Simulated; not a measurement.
# Fe3HSe4: the cost of one run

Computed with an electronic-structure code (DFT PBE+D3(BJ), scalar-relativistic, plane waves, PAW, unless a step's input says otherwise).

## 1. The starting structure

The structure is monoclinic, space group C2/m (No. 12). Conventional cell: a = 11.972 Å, b = 3.413 Å, c = 5.973 Å, α = 90.00°, β = 116.60°, γ = 90.00°. Fe (site symmetry m) has 6 Se at 2.35 to 2.53 Å as nearest neighbours. Fe (site symmetry 2/m) has 6 Se at 2.37 to 2.41 Å as nearest neighbours. Around Se (site symmetry m) lie 4 Fe at 2.35 to 2.37 Å. Se (site symmetry m) is surrounded by 5 Fe at 2.41 to 2.53 Å.

Coordinates:

```
CELL_PARAMETERS angstrom
5.98623 -1.70631 0.01181
5.98623 1.70631 0.01181
-2.68540 0.00000 5.33524
ATOMIC_POSITIONS crystal
Fe 0.23752 0.23752 0.19173
Fe 0.76248 0.76248 0.80827
Fe 0.50000 0.50000 0.50000
Se 0.39389 0.39389 0.05691
Se 0.60611 0.60611 0.94309
Se 0.86378 0.86378 0.52241
Se 0.13622 0.13622 0.47759
```

This cell was relaxed beforehand with the same method: volume 15.59 Å³/atom, gap on the mesh none (metal), site moments up to 1.6 μB.

Its energy, with the smearing taken to zero, is -35322.2145 eV for the 7-atom cell on a 10×10×6 mesh; differences below count from it.

## 2. Case: 1 H put on empty site 1 in one host cell

The empty site lies 2.24 Å from the nearest host atom; the cell of 1 host cell is widened for the start only if the site is tight.

The cell holds 3 Fe, 4 Se, 1 H: a = 6.225 Å, b = 6.225 Å, c = 5.973 Å, α = 115.51°, β = 115.51°, γ = 31.82°.

## 3. Quick check of gap, pressure and forces

Input file input.yaml:

```yaml
crystal:
  lattice:
    - [5.9862263496, -1.7063140139, 0.0118124276]
    - [5.9862263496, 1.7063140139, 0.0118124276]
    - [-2.6854003997, 0.0, 5.3352401799]
  atoms:
    - { symbol: Fe, position: [0.2375236949, 0.2375236949, 0.1917254882], spin: 1.72 }
    - { symbol: Fe, position: [0.7624763051, 0.7624763051, 0.8082745118], spin: 1.72 }
    - { symbol: Fe, position: [0.5, 0.5, 0.5], spin: 0.72 }
    - { symbol: Se, position: [0.3938850436, 0.3938850436, 0.0569117249] }
    - { symbol: Se, position: [0.6061149564, 0.6061149564, 0.9430882751] }
    - { symbol: Se, position: [0.8637789397, 0.8637789397, 0.5224052311] }
    - { symbol: Se, position: [0.1362210603, 0.1362210603, 0.4775947689] }
    - { symbol: H, position: [0.0, 0.0, 0.0] }
basis:
  ecutwfc: 420
kpoints:
  mp_grid: { grid: [6, 6, 4] }
hamiltonian:
  xc: pbe
  dispersion: d3bj
scf:
  occupations: { method: gaussian, width: 0.1 }
  lower_state_search: "off"
output:
  forces: true
  stress: true
  eigenvalues: true
  populations: true
magnetization:
  spin_polarized: true
```

On the command line:

```sh
dft run input.yaml --threads 2 --pin off --max-ram 5120MiB --backend cpu --events-out ev --progress --plain --runs-dir out
```

**Question.** How long does this run take on 2 threads of AMD EPYC 7B13 (Zen 3), shared host, and how much memory does it need?

About 38 s, with a peak of 0.87 GiB.
